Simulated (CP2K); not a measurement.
**CH7NOSi (SMILES CO[SiH2]N): BLYP-D3(BJ)/DZVP-MOLOPT-SR-GTH (core potential)**

Aim: the energy change on altering one bond length of CH7NOSi at BLYP-D3(BJ)/DZVP-MOLOPT-SR-GTH (core potential), from 2 runs. 

Program for the calculation: CP2K 2026.2.

1 further run of the same task is left out (set aside as unsound or not needed).

**1. The molecule**

The species is CH7NOSi (11 atoms), meant as a singlet with charge 0. As SMILES, `CO[SiH2]N`. The shape is that of a PBE0-D4/def2-TZVP optimisation. This is one conformer, not always the lowest.

Bond lengths: C1–O2 1.407 Å, O2–Si3 1.648 Å, Si3–N4 1.701 Å, C1–H5 1.097 Å, C1–H6 1.091 Å, C1–H7 1.097 Å, Si3–H8 1.488 Å, Si3–H9 1.488 Å, N4–H10 1.007 Å, N4–H11 1.007 Å. Some angles: C1–O2–Si3 122.1°, O2–Si3–N4 112.5°, O2–C1–H5 111.7°, O2–C1–H6 108.5°, O2–C1–H7 111.7°, O2–Si3–H8 108.4°, O2–Si3–H9 108.6°, N4–Si3–H8 108.4°, N4–Si3–H9 108.2°, Si3–N4–H10 120.7°.

**2. A single-point energy at BLYP-D3(BJ)/DZVP-MOLOPT-SR-GTH (core potential)**

File calc.inp:

```
&GLOBAL
   PROJECT_NAME calc
   RUN_TYPE ENERGY
   PRINT_LEVEL MEDIUM
&END GLOBAL
&FORCE_EVAL
   METHOD QS
   &DFT
      BASIS_SET_FILE_NAME BASIS_MOLOPT
      POTENTIAL_FILE_NAME GTH_POTENTIALS
      &QS
         METHOD GPW
         EPS_DEFAULT 1.0E-10
      &END QS
      &MGRID
         CUTOFF 400
         REL_CUTOFF 50
         NGRIDS 4
      &END MGRID
      &POISSON
         PERIODIC NONE
         POISSON_SOLVER MULTIPOLE
      &END POISSON
      &SCF
         SCF_GUESS ATOMIC
         EPS_SCF 1.0E-06
         MAX_SCF 80
         ADDED_MOS 3
         &DIAGONALIZATION
            ALGORITHM STANDARD
         &END DIAGONALIZATION
         &MIXING
            METHOD BROYDEN_MIXING
            ALPHA 0.3
            NBUFFER 8
         &END MIXING
      &END SCF
      &XC
         &XC_FUNCTIONAL BLYP
         &END XC_FUNCTIONAL
         &VDW_POTENTIAL
            POTENTIAL_TYPE PAIR_POTENTIAL
            &PAIR_POTENTIAL
               TYPE DFTD3(BJ)
               PARAMETER_FILE_NAME dftd3.dat
               REFERENCE_FUNCTIONAL BLYP
               R_CUTOFF 15
            &END PAIR_POTENTIAL
         &END VDW_POTENTIAL
      &END XC
      &PRINT
         &MOMENTS
            PERIODIC F
            REFERENCE COM
            MAX_MOMENT 1
         &END MOMENTS
         &MO ON
            ENERGIES T
            OCCUPATION_NUMBERS T
            NDIGITS 6
            &EACH
               QS_SCF 0
            &END EACH
            ADD_LAST NUMERIC
         &END MO
         &HIRSHFELD OFF
         &END HIRSHFELD
      &END PRINT
   &END DFT
   &SUBSYS
      &CELL
         ABC 10.4 12 10.5
         PERIODIC NONE
      &END CELL
      &COORD
         UNIT bohr
         C     -1.2383375     3.2350222     0.9452410
         O     -1.1538668     0.9613037    -0.4291568
         Si     1.0087358    -1.2145270     0.1026121
         N      0.6513886    -3.7924914    -1.7833345
         H      0.4883052     4.3518503     0.6846478
         H     -2.8374238     4.3486378     0.2690970
         H     -1.4942064     2.8946825     2.9740510
         H      0.7972755    -2.0407152     2.7822438
         H      3.5424806    -0.1039349    -0.4008109
         H     -0.7623155    -5.0287502    -1.4802225
         H      1.1217414    -3.7189810    -3.6252506
      &END COORD
      &TOPOLOGY
         &CENTER_COORDINATES
         &END CENTER_COORDINATES
      &END TOPOLOGY
      &KIND C
         BASIS_SET DZVP-MOLOPT-SR-GTH-q4
         POTENTIAL GTH-BLYP-q4
      &END KIND
      &KIND O
         BASIS_SET DZVP-MOLOPT-SR-GTH-q6
         POTENTIAL GTH-BLYP-q6
      &END KIND
      &KIND Si
         BASIS_SET DZVP-MOLOPT-SR-GTH-q4
         POTENTIAL GTH-BLYP-q4
      &END KIND
      &KIND N
         BASIS_SET DZVP-MOLOPT-SR-GTH-q5
         POTENTIAL GTH-BLYP-q5
      &END KIND
      &KIND H
         BASIS_SET DZVP-MOLOPT-SR-GTH-q1
         POTENTIAL GTH-BLYP-q1
      &END KIND
   &END SUBSYS
&END FORCE_EVAL
```

The run is started by

```sh
$ OMP_NUM_THREADS=1 cp2k.psmp calc.inp > calc.out
```

The log of the run:

```text
CP2K| version string:                                       CP2K version 2026.2
[...]
 GLOBAL| Method name                                                        CP2K
[...]
 GLOBAL| Run type                                                         ENERGY
[...]
 DFT| Spin restricted Kohn-Sham (RKS) calculation                            RKS
 DFT| Multiplicity                                                             1
[...]
 DFT| Charge                                                                   0
[...]
 FUNCTIONAL| BECKE88:
 FUNCTIONAL| LYP:
[...]
 QS| Method:                                                                 GPW
[...]
 QS| Density cutoff [a.u.]:                                                200.0
[...]
 QS| Relative density cutoff [a.u.]:                                        25.0
[...]
                             - Atoms:                                         11
[...]
                             - Spherical basis functions:                     87
[...]
 Number of electrons:                                                         26
[...]
     1 NoMix/Diag. 0.30E+00    2.3     1.20473807       -38.7711405835 -3.88E+01
[...]
    23 Broy./Diag. 0.30E+00    3.7     0.00000043       -39.7202264175 -2.24E-07
  *** SCF run converged in    23 steps ***
[...]
  Overlap energy of the core charge distribution:               0.00000103693518
  Self energy of the core charge distribution:               -100.13337188107484
  Core Hamiltonian energy:                                     29.57349159149664
  Hartree energy:                                              42.39306859083764
  Exchange-correlation energy:                                -11.53864663018977
  Dispersion energy:                                           -0.01476912550152
  Total energy:                                               -39.72022641749665
[...]
                     Mulliken Population Analysis
 #  Atom  Element  Kind  Atomic population                           Net charge
       1     C        1          4.124181                             -0.124181
       2     O        2          6.333414                             -0.333414
       3     Si       3          3.741225                              0.258775
       4     N        4          5.279662                             -0.279662
       5     H        5          0.931523                              0.068477
       6     H        5          0.928802                              0.071198
       7     H        5          0.931676                              0.068324
       8     H        5          0.969767                              0.030233
       9     H        5          0.969573                              0.030427
      10     H        5          0.895023                              0.104977
      11     H        5          0.895154                              0.104846
 # Total charge                             26.000000                 -0.000000
[...]
  Dipole moment [Debye]
    X= -0.2858049E+00 Y=  0.7633880E-01 Z= -0.1795578E+00  Total=      0.3460535
 ENERGY| Total FORCE_EVAL ( QS ) energy [hartree]            -39.720226417496654
[...]
```

It took 88 s on 1 thread of Intel Xeon at 2.70GHz, shared host; peak memory 1.8 GiB.

**3. The distorted shape, same level**

File molecule.xyz:

```xyz
11

C     -0.779751     1.692450     0.987555
O     -0.735051     0.489250     0.260255
Si     0.409349    -0.662150     0.541655
N      0.220249    -2.026350    -0.456345
H      0.133949     2.283450     0.849655
H     -1.625951     2.281750     0.629755
H     -0.915151     1.512350     2.061155
H      0.297449    -1.099350     1.959655
H      1.750149    -0.074450     0.275255
H     -0.527851    -2.680550    -0.295945
H      0.593600    -1.968000    -1.918400
```

File qs.inp:

```
&FORCE_EVAL
   METHOD Quickstep
   &DFT
      BASIS_SET_FILE_NAME BASIS_MOLOPT
      POTENTIAL_FILE_NAME GTH_POTENTIALS
      CHARGE 0
      MULTIPLICITY 1
      # Quickstep
      &QS
         METHOD GPW
         EPS_DEFAULT 1.0E-10
      &END QS
      # real-space grids
      &MGRID
         CUTOFF 400
         REL_CUTOFF 50
         NGRIDS 4
      &END MGRID
      &POISSON
         PERIODIC NONE
         POISSON_SOLVER MULTIPOLE
      &END POISSON
      # SCF settings
      &SCF
         SCF_GUESS ATOMIC
         EPS_SCF 1.0E-06
         MAX_SCF 50
         &OT ON
            MINIMIZER DIIS
            PRECONDITIONER FULL_SINGLE_INVERSE
         &END OT
         &OUTER_SCF
            EPS_SCF 1.0E-06
            MAX_SCF 10
         &END OUTER_SCF
      &END SCF
      # exchange and correlation
      &XC
         &XC_FUNCTIONAL BLYP
         &END XC_FUNCTIONAL
         &VDW_POTENTIAL
            POTENTIAL_TYPE PAIR_POTENTIAL
            &PAIR_POTENTIAL
               TYPE DFTD3(BJ)
               PARAMETER_FILE_NAME dftd3.dat
               REFERENCE_FUNCTIONAL BLYP
               R_CUTOFF 15
            &END PAIR_POTENTIAL
         &END VDW_POTENTIAL
      &END XC
      # extra output
      &PRINT
         &MOMENTS
            PERIODIC F
            REFERENCE COM
            MAX_MOMENT 1
         &END MOMENTS
         &MO_CUBES
            NLUMO 1
            NHOMO -1
            WRITE_CUBE F
         &END MO_CUBES
         &HIRSHFELD OFF
         &END HIRSHFELD
      &END PRINT
   &END DFT
   &SUBSYS
      &CELL
         ABC [angstrom] 10.4 12 11
         PERIODIC NONE
      &END CELL
      &TOPOLOGY
         COORD_FILE_NAME molecule.xyz
         COORD_FILE_FORMAT XYZ
         &CENTER_COORDINATES
         &END CENTER_COORDINATES
      &END TOPOLOGY
      &KIND C
         BASIS_SET DZVP-MOLOPT-SR-GTH-q4
         POTENTIAL GTH-BLYP-q4
      &END KIND
      &KIND O
         BASIS_SET DZVP-MOLOPT-SR-GTH-q6
         POTENTIAL GTH-BLYP-q6
      &END KIND
      &KIND Si
         BASIS_SET DZVP-MOLOPT-SR-GTH-q4
         POTENTIAL GTH-BLYP-q4
      &END KIND
      &KIND N
         BASIS_SET DZVP-MOLOPT-SR-GTH-q5
         POTENTIAL GTH-BLYP-q5
      &END KIND
      &KIND H
         BASIS_SET DZVP-MOLOPT-SR-GTH-q1
         POTENTIAL GTH-BLYP-q1
      &END KIND
   &END SUBSYS
&END FORCE_EVAL
&GLOBAL
   PROJECT_NAME qs
   RUN_TYPE ENERGY
   PRINT_LEVEL MEDIUM
&END GLOBAL
```

The run is started by

```sh
$ OMP_NUM_THREADS=1 cp2k.psmp qs.inp > qs.out
```

The log of the run, shortened:

```text
CP2K| version string:                                       CP2K version 2026.2
[...]
 GLOBAL| Method name                                                        CP2K
[...]
 GLOBAL| Run type                                                         ENERGY
[...]
 DFT| Spin restricted Kohn-Sham (RKS) calculation                            RKS
 DFT| Multiplicity                                                             1
[...]
 DFT| Charge                                                                   0
[...]
 FUNCTIONAL| BECKE88:
 FUNCTIONAL| LYP:
[...]
 QS| Method:                                                                 GPW
[...]
 QS| Density cutoff [a.u.]:                                                200.0
[...]
 QS| Relative density cutoff [a.u.]:                                        25.0
[...]
                             - Atoms:                                         11
[...]
                             - Spherical basis functions:                     87
[...]
 Number of electrons:                                                         26
[...]
     1 OT DIIS     0.80E-01    2.7     0.16098403       -37.4255895380 -3.74E+01
[...]
    33 OT DIIS     0.80E-01    2.8     0.00000098       -39.6406723636 -2.88E-10
  *** SCF run converged in    33 steps ***
[...]
  Overlap energy of the core charge distribution:               0.00000093220133
  Self energy of the core charge distribution:               -100.13337188107484
  Core Hamiltonian energy:                                     29.21731550907543
  Hartree energy:                                              42.69863667069970
  Exchange-correlation energy:                                -11.40763822673418
  Dispersion energy:                                           -0.01561536781369
  Total energy:                                               -39.64067236364624
[...]
                     Mulliken Population Analysis
 #  Atom  Element  Kind  Atomic population                           Net charge
       1     C        1          4.125622                             -0.125622
       2     O        2          6.332805                             -0.332805
       3     Si       3          3.713088                              0.286912
[...]
  Dipole moment [Debye]
    X= -0.1839288E+00 Y=  0.8988240E-01 Z= -0.4728301E+00  Total=      0.5152446
[...]
 HOMO - LUMO gap [eV] :    4.423768
 ENERGY| Total FORCE_EVAL ( QS ) energy [hartree]            -39.640672363646239
[...]
```

Wall time 2 min (1 thread of Intel Xeon at 2.70GHz, shared host); peak memory 1.1 GiB.

**4. Outcome**

Level: BLYP-D3(BJ)/DZVP-MOLOPT-SR-GTH (core potential).

```
                                                          quantity          value
                                         first shape: total energy   -39.72023 Eh
                                        first shape: dipole moment         0.35 D
                                          first shape: HOMO energy       -6.21 eV
                                          first shape: LUMO energy        0.85 eV
                                        first shape: HOMO–LUMO gap        7.05 eV
                                    first shape: dispersion energy  -38.78 kJ/mol
                                     distorted shape: total energy   -39.64067 Eh
                                    distorted shape: dipole moment         0.52 D
                                      distorted shape: HOMO energy       -5.99 eV
                                      distorted shape: LUMO energy       -1.56 eV
                                    distorted shape: HOMO–LUMO gap        4.42 eV
                                distorted shape: dispersion energy  -41.00 kJ/mol
energy change with the N4–H11 bond stretched from 1.007 to 1.510 Å       2.165 eV
```

In words: With the N4–H11 bond stretched from 1.007 to 1.510 Å the energy rises by 2.16 eV (209 kJ/mol). The first shape isn't relaxed at this level, so the change isn't measured from a minimum.
